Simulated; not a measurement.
# Hf3ZrTe8: a trial structure relaxed, part 2 of 2

Aim: relax a trial structure of Hf3ZrTe8 and see where it ends.

DFT PBE, scalar-relativistic, plane waves, PAW.

## Step 5: Changed: mp_grid.grid [6, 6, 1], chi_scale 0.3, preconditioner kerker_dos

The input, input.yaml:

```yaml
crystal:
  lattice:
    - [3.9753494, 0.0, 0.0]
    - [-1.9876747, 3.4427536, 0.0]
    - [0.0, 0.0, 28.6239615]
  atoms:
    - { symbol: Zr, position: [0.0, 0.0, 0.5] }
    - { symbol: Hf, position: [0.0, 0.0, 0.748851] }
    - { symbol: Hf, position: [0.0, 0.0, 0.0] }
    - { symbol: Hf, position: [0.0, 0.0, 0.251149] }
    - { symbol: Te, position: [0.3333333, 0.6666667, 0.810836] }
    - { symbol: Te, position: [0.3333333, 0.6666667, 0.061957] }
    - { symbol: Te, position: [0.3333333, 0.6666667, 0.313081] }
    - { symbol: Te, position: [0.3333333, 0.6666667, 0.562901] }
    - { symbol: Te, position: [0.6666667, 0.3333333, 0.938043] }
    - { symbol: Te, position: [0.6666667, 0.3333333, 0.189164] }
    - { symbol: Te, position: [0.6666667, 0.3333333, 0.437099] }
    - { symbol: Te, position: [0.6666667, 0.3333333, 0.686919] }
basis:
  ecutwfc: 420
kpoints:
  mp_grid: { grid: [6, 6, 1] }
hamiltonian:
  xc: pbe
scf:
  occupations: { method: gaussian, width: 0.1 }
  initial_density: { chi_scale: 0.3 }
  mixing: { preconditioner: kerker_dos }
output:
  forces: true
  eigenvalues: true
  stress: true
relax:
  adjacent_minimum: "off"
  f_tol: 0.01
  max_steps: 80
  cell: { stress_tol: 0.05 }
```

Started as:

```console
> dft run input.yaml --threads 4 --pin off --max-ram 8192MiB --backend cpu --events-out ev --progress --plain --runs-dir out
```

Log:

```text
Warning: RAYON_NUM_THREADS=4 ignored (pool sized by the plan → 4); use --threads N
The last accepted step is kept in <dir> (removed where the run ends without a failure and the disk answers)
Engine: dft, aarch64-unknown-linux-gnu
Pseudopotentials: kind: paw
Pseudopotential: Zr, paw, valence charge 12, recommended cutoff 420 eV (normal), Zr.paw
Pseudopotential: Hf, paw, valence charge 26, recommended cutoff 420 eV (normal), Hf.paw
Pseudopotential: Te, paw, valence charge 16, recommended cutoff 420 eV (normal), Te.paw
Functional definition: PBE
  parameter kappa = 0.804
  parameter beta = 0.06672455060314922
  exchange = pbe_x(kappa = kappa, mu = beta*pi^2/3)
  correlation = pbe_c(beta = beta)
Crystal: 12 atoms, lattice volume = 391.752 Å³
Basis set: ecut = 420 eV, 7739 PW (Γ), exchange–correlation on 54×54×384 points (8 copies of the dense FFT grid, shifted against one another)
Bands: 131, of which v1, the nominal top of the filled ones, is band 109 counted from 1 (108 counted from 0)
Symmetry: 12 space group operations
Space group: P-3m1 (ITA 164), of the structure as read, at distance tolerance 7.3e-5 Å
k-points: 7 of 36
Non-local potential: Zr, projectors of the file, l = 0: 3, l = 1: 2, l = 2: 2, l = 3: 2
Non-local potential: Hf, projectors of the file, l = 0: 3, l = 1: 2, l = 2: 2, l = 3: 3
Non-local potential: Te, projectors of the file, l = 0: 2, l = 1: 2, l = 2: 2, l = 3: 2
PAW form: soft (Blöchl's): semilocal exchange-correlation on the pseudo side does not see the compensation charge
PAW one-centre angular grid: Zr, 590 points (default); XC on 64 Gauss nodes
PAW one-centre angular grid: Hf, 590 points (default); XC on 64 Gauss nodes
PAW one-centre angular grid: Te, 590 points (default); XC on 64 Gauss nodes
Initial density: superposition of atomic densities (chi_scale 0.3, normalization cell), built separately for each of the 4 bonded fragments (scf.initial_density.interfragment_charge_transfer: auto; true builds it for the cell as a whole; a typed value also counts as a typed key of the start: scf.initial_density.chi_scale says what that changes, if anything)
Initial wavefunctions: pseudopotential atomic-orbital guess
Functional: x = pbe(κ = 0.804, μ = 0.2195149727645171), c = pbe(β = 0.06672455060314922)
SCF iter   1: F=—  HF=-107402.703445 eV  |F-HF|=—  |Δ(HF+E_count)|=         —  Δρ=3.03e-1  dr2=1.52e3  ethr=3.10e-3  ⟨swp⟩=6.4  Hψ=3862  notcnv=0  defer=2
SCF iter   2: F=—  HF=-107223.143094 eV  |F-HF|=—  |Δ(HF+E_count)|=    1.80e2  Δρ=6.90e-2  dr2=3.91e1  ethr=3.10e-3  ⟨swp⟩=6.9  Hψ=2476  notcnv=0  defer=100
SCF iter   3: F=—  HF=-107199.314700 eV  |F-HF|=—  |Δ(HF+E_count)|=    2.38e1  Δρ=3.97e-2  dr2=6.29e0  ethr=3.10e-3  ⟨swp⟩=6.1  Hψ=3037  notcnv=0  defer=96
SCF iter   4: F=—  HF=-107197.924987 eV  |F-HF|=—  |Δ(HF+E_count)|=    1.39e0  Δρ=2.18e-2  dr2=3.65e0  ethr=2.89e-3  ⟨swp⟩=2.4  Hψ=1882  notcnv=0  defer=95
SCF iter   5: F=—  HF=-107197.887953 eV  |F-HF|=—  |Δ(HF+E_count)|=   3.70e-2  Δρ=1.03e-2  dr2=2.14e0  ethr=1.67e-3  ⟨swp⟩=5.7  Hψ=2423  notcnv=0  defer=94
SCF iter   6: F=—  HF=-107197.648448 eV  |F-HF|=—  |Δ(HF+E_count)|=   2.40e-1  Δρ=4.01e-3  dr2=2.08e-1  ethr=9.80e-4  ⟨swp⟩=5.1  Hψ=1464  notcnv=0  defer=89
SCF iter   7: F=—  HF=-107197.645020 eV  |F-HF|=—  |Δ(HF+E_count)|=   3.43e-3  Δρ=1.26e-3  dr2=4.29e-2  ethr=9.54e-5  ⟨swp⟩=2.4  Hψ=1179  notcnv=0  defer=89
SCF iter   8: F=—  HF=-107197.648723 eV  |F-HF|=—  |Δ(HF+E_count)|=   3.70e-3  Δρ=5.51e-4  dr2=5.92e-3  ethr=1.97e-5  ⟨swp⟩=2.4  Hψ=1083  notcnv=0  defer=89
SCF iter   9: F=—  HF=-107197.649177 eV  |F-HF|=—  |Δ(HF+E_count)|=   4.54e-4  Δρ=3.53e-4  dr2=3.89e-3  ethr=2.72e-6  ⟨swp⟩=2.3  Hψ=1214  notcnv=0  defer=88
SCF iter  10: F=—  HF=-107197.649196 eV  |F-HF|=—  |Δ(HF+E_count)|=   1.95e-5  Δρ=1.81e-4  dr2=8.20e-4  ethr=1.78e-6  ⟨swp⟩=2.1  Hψ=1141  notcnv=0  defer=88
SCF iter  11: F=—  HF=-107197.649175 eV  |F-HF|=—  |Δ(HF+E_count)|=   2.14e-5  Δρ=4.01e-5  dr2=2.60e-5  ethr=3.76e-7  ⟨swp⟩=2.0  Hψ=1171  notcnv=0  defer=88
SCF iter  12: F=—  HF=-107197.649337 eV  |F-HF|=—  |Δ(HF+E_count)|=   1.62e-4  Δρ=2.15e-5  dr2=3.40e-6  ethr=1.19e-8  ⟨swp⟩=2.1  Hψ=1683  notcnv=0  defer=88
SCF iter  13: F=—  HF=-107197.649337 eV  |F-HF|=—  |Δ(HF+E_count)|=   8.59e-7  Δρ=8.04e-6  dr2=1.20e-6  ethr=1.56e-9  ⟨swp⟩=2.3  Hψ=1607  notcnv=0  defer=88
SCF iter  14: F=-107197.649338 eV  HF=-107197.649338 eV  |F-HF|=3.03e-9  |Δ(HF+E_count)|=   4.76e-7  Δρ=2.58e-6  dr2=7.35e-8  ethr=4.59e-11  ⟨swp⟩=14.7  Hψ=5661  notcnv=0
SCF 1 converged in 14 iterations: F = -107197.649338 eV  dr2 = 7.35e-8
relax step   1: F+E_penalty+E_count = -107197.64933794 eV  Δ(F+E_penalty+E_count) = +0.000e0 eV  max|allowed force component| = 1.307e-2 eV/Å  Δτ_max = 0.0000 Å  P = -0.082 GPa  Ω = 391.752 Å³  (14 SCF iters, dr2 threshold 1.00e-7 eV, accepted)
[... 17 lines left out ...]
relax step   2: F+E_penalty+E_count = -107197.64812995 eV  Δ(F+E_penalty+E_count) = +1.208e-3 eV  max|allowed force component| = 5.146e-2 eV/Å  Δτ_max = 0.0129 Å  P = +0.072 GPa  Ω = 388.826 Å³  energy of the carried Pulay correction = +4.726e-4 eV  (11 SCF iters, dr2 threshold 7.70e-8 eV, rejected (line search))
[... 17 lines left out ...]
relax step   3: F+E_penalty+E_count = -107197.65087267 eV  Δ(F+E_penalty+E_count) = -1.535e-3 eV  max|allowed force component| = 6.092e-3 eV/Å  Δτ_max = 0.0026 Å  P = +0.034 GPa  Ω = 391.128 Å³  energy of the carried Pulay correction = +1.005e-4 eV  (14 SCF iters, accepted)
[... 15 lines left out ...]
relax step   4: F+E_penalty+E_count = -107197.65099442 eV  Δ(F+E_penalty+E_count) = -1.217e-4 eV  max|allowed force component| = 2.147e-3 eV/Å  Δτ_max = 0.0070 Å  P = +0.016 GPa  Ω = 391.803 Å³  energy of the carried Pulay correction = -8.165e-6 eV  (11 SCF iters, dr2 threshold 1.59e-8 eV, accepted)
[... 19 lines left out ...]
relax step   5: F+E_penalty+E_count = -107197.65094552 eV  Δ(F+E_penalty+E_count) = +4.890e-5 eV  max|allowed force component| = 2.472e-3 eV/Å  Δτ_max = 0.0101 Å  P = +0.006 GPa  Ω = 392.917 Å³  energy of the carried Pulay correction = -1.873e-4 eV  (14 SCF iters, accepted)
[... 11 lines left out ...]
relax step   6: F+E_penalty+E_count = -107197.65115135 eV  Δ(F+E_penalty+E_count) = -2.058e-4 eV  max|allowed force component| = 2.470e-3 eV/Å  Δτ_max = 0.0000 Å  P = +0.006 GPa  Ω = 392.917 Å³  stress off target by 9.56e-3 GPa  SCF on the basis re-selected at this cell (its energy is not comparable with the rows above)  (7 SCF iters)
basis re-selected at this cell: Δ(F+E_penalty+E_count) = -2.058e-4 eV, ΔP = +0.000 GPa vs the last step (what re-selecting the basis moved, of the pressure what is left beyond the Pulay correction that the steps carried, after the strain that the cell walked since its last selection, with what the two solves' SCF thresholds leave and, on support functions, any second-order correction that the steps lacked; it is no measure of the basis error at this ecutwfc). The dense FFT grid was sized anew with the basis: this SCF ran on 27×27×200 points, the steps before it on 27×27×192, so part of this shift can come from that change (see relax.cell in the input reference). This SCF's stress stands 9.56e-3 GPa from its target on what of the cell is left free (relax.cell.stress_tol is 5.00e-2 GPa) and its largest allowed force component is 2.47e-3 eV/Å (relax.f_tol is 1.00e-2 eV/Å): within both
SCF converged after 7 iterations
Free energy (F): -107197.651151 eV
Harris-Foulkes:  -107197.651151 eV  (|F-HF|=2.91e-11)
Internal energy: -107197.628811 eV  (E = F + TS)
E sigma→0 (E₀):  -107197.639981 eV
Entropy (-TS):   -0.022340 eV (-1.862 meV/atom)
Fermi energy:    9.685550 eV
--- Per-component energies (eV) ---
  E_band       = -2843.363164
  E_kinetic    = 3034.417108
  E_local      = -40576.113988  (includes V_loc(G=0)·N_el)
  E_nonlocal   = -6134.614876
  E_hartree    = 20747.592720
  E_xc         = -2051.972113
  E_vxc        = -1817.256402  (∫ρ·V_xc dr)
  E_paw        = -61033.443028  (= ΣΔE_a)
  E_vpaw       = 1155.020941  (= ΣTr[D̂ρ^β])
  E_aug_tail   = -0.001431  (compensation charges beyond the density's cutoff)
  E_ewald      = -21183.493203
  E_smearing   = -0.022340  (= −TS)
  E_closure    = -0.000000  (closes the sum)
  Σ components = -107197.651151   (vs F -107197.651151, Δ=0.00e0)
--- Forces (eV/Å), atoms counted from 1 ---
  atom   1  Zr     0.00000000     0.00000000     0.00000000
  atom   2  Hf     0.00000000     0.00000000     0.00020567
  atom   3  Hf     0.00000000     0.00000000     0.00000000
  atom   4  Hf     0.00000000    -0.00000000    -0.00020567
  atom   5  Te     0.00000000    -0.00000000    -0.00246955
  atom   6  Te    -0.00000000    -0.00000000    -0.00225496
  atom   7  Te     0.00000000    -0.00000000    -0.00202386
  atom   8  Te    -0.00000000    -0.00000000     0.00080801
  atom   9  Te    -0.00000000     0.00000000     0.00225496
  atom  10  Te     0.00000000     0.00000000     0.00246955
  atom  11  Te    -0.00000000     0.00000000    -0.00080801
  atom  12  Te     0.00000000     0.00000000     0.00202386
  max |Σ_I F_I| component: 4.63e-18 eV/Å
--- Stress (GPa, compression-positive) ---
        0.009556       0.000000      -0.000000
        0.000000       0.009556       0.000000
       -0.000000       0.000000      -0.001688
  P = ⅓ Tr σ = 0.0058 GPa (0.058 kbar)
--- Band table (eV; the first three rows and the last of 7) ---
  k-point 0: bands = ["-53.2619", "-53.2585", "-53.2585", "-39.9110", "-26.7112", "-26.7112", "-26.7112", "-26.7112", "-26.7104", "-26.7104", "-26.7073", "-26.7073", "-26.7032", "-26.7032", "-26.7032", "-26.7032", "-26.6912", "-26.6912", "-26.6912", "-26.6912", "-26.6887", "-26.6887", "-26.6882", "-26.6882", "-26.6831", "-26.6831", "-26.6831", "-26.6831", "-26.6810", "-26.6810", "-26.6779", "-26.6773", "-26.6722", "-26.6722", "-26.5834", "-26.5834", "-26.5820", "-26.5820", "-26.5634", "-26.5634", "-26.5627", "-26.5627", "-26.5526", "-26.5520", "-21.8692", "-21.8668", "-21.8668", "-21.8636", "-21.8636", "-21.8597", "-21.8597", "-21.8597", "-21.8597", "-17.9226", "-17.8812", "-17.8812", "-3.2565", "-3.2529", "-3.2529", "-3.2345", "-3.2340", "-3.2312", "-3.2312", "-3.2303", "-3.2303", "-3.2211", "-3.2211", "-3.2178", "-3.2178", "-3.2178", "-3.2178", "-3.2160", "-3.2160", "-3.2126", "-3.2126", "-3.2126", "-3.2126", "-2.3307", "-2.2799", "-2.2302", "-1.8894", "-1.3988", "-1.2759", "-1.2350", "-1.0600", "4.8139", "5.1121", "5.2771", "5.8325", "7.4684", "7.6383", "7.6383", "7.6494", "7.6494", "7.6568", "7.6568", "7.7805", "7.7805", "8.3311", "8.3558", "9.2961", "9.9571", "9.9571", "9.9987", "9.9987", "10.0258", "10.0258", "10.1592", "10.1592", "10.4190", "10.4447", "10.4447", "10.6052", "10.6052", "10.6108", "10.6108", "10.6128", "10.6128", "10.7839", "10.8203", "10.9534", "13.4514", "13.4514", "13.6882", "13.6882", "13.7550", "13.7550", "13.8359", "13.8553", "13.8553", "14.2055"]
[... 3 lines left out ...]
--- Relaxed structure (5 steps of the walk, 4 accepted, 1 SCFs on fresh bases) ---
  F+E_penalty+E_count = -107197.65115135 eV   max|allowed force component| = 2.470e-3 eV/Å   (the final SCF, on the basis selected at the relaxed cell)
  cell:  # Å, volume = 392.9170 Å³
    - [3.966018488917873, 0.0, 0.0]
    - [-1.9830092444589364, 3.4346727632816503, -6.37943311873607e-32]
    - [0.0, -5.304028984130167e-31, 28.84434629401348]
  atoms:
    - { symbol: Zr, position: [4.5342291096644255e-36, -2.393055475816351e-34, 0.5] }
    - { symbol: Hf, position: [-3.5330856185049156e-35, -3.3720327159233586e-34, 0.7484570403779387] }
    - { symbol: Hf, position: [1.0709988276221438e-35, -2.2998195481872777e-34, -2.525162173389835e-21] }
    - { symbol: Hf, position: [-2.6007715774229523e-34, -7.614267423052374e-35, 0.2515429596220613] }
    - { symbol: Te, position: [0.33333333333333326, 0.6666666666666665, 0.8101880308726557] }
    - { symbol: Te, position: [0.33333333333333326, 0.6666666666666665, 0.06168558572181864] }
    - { symbol: Te, position: [0.33333333333333326, 0.6666666666666665, 0.3131764127616751] }
    - { symbol: Te, position: [0.33333333333333326, 0.6666666666666665, 0.5625375015837346] }
    - { symbol: Te, position: [0.6666666666666666, 0.33333333333333326, 0.9383144142781812] }
    - { symbol: Te, position: [0.6666666666666666, 0.33333333333333326, 0.1898119691273443] }
    - { symbol: Te, position: [0.6666666666666666, 0.33333333333333326, 0.43746249841626555] }
    - { symbol: Te, position: [0.6666666666666666, 0.33333333333333326, 0.686823587238325] }
```

Wall time 63 s (4 threads of Arm Neoverse V1, shared host); peak memory 1.4 GiB.

```
    run     ending  energy change  pressure (GPa)  gap (eV)  force (eV/Å)  cycles  time
 step 4  converged              0             0.0      0.00          0.01       -  83 s
variant  converged  +4.8 meV/atom             0.0      0.00          0.00       -  63 s
```

Changing the k-point mesh, start and mixing moves the energy by +4.8 meV/atom, and the final volume goes from 391.75 to 392.92 Å³. Mixing only sets the path, so the shift comes from the other change. Sampling errors of the energy have no fixed sign. The other settings changed steer the path, not the converged energy, so the shift is the mesh's. These settings are too coarse to quote as the system's properties.

## Step 6: What came out

What follows sums up all 2 parts.

```
                              quantity                                                                        value
symmetry at the end (tolerance 0.05 Å)                                                  space group P-3m1 (No. 164)
                     conventional cell  a = 3.975 Å, b = 3.975 Å, c = 28.624 Å, α = 90.00°, β = 90.00°, γ = 120.00°
                                volume                                                                32.65 Å³/atom
              energy over the elements                                                                -0.84 eV/atom
                       gap on the mesh                                                                 none (metal)
```

In words: The space group P-3m1 (No. 164) is kept, at nearly the size of the first guess. It lies below the elements, which doesn't yet make it stable: competing phases were not computed in this session. No finished test with a distortion of lower symmetry is shown, so the end may be a saddle point. The runs treat Hf, Te without spin-orbit coupling. Layers here are held mostly by dispersion, which this level lacks, so their spacing and the stiffness across them are unreliable there. Other magnetic orders were not searched.
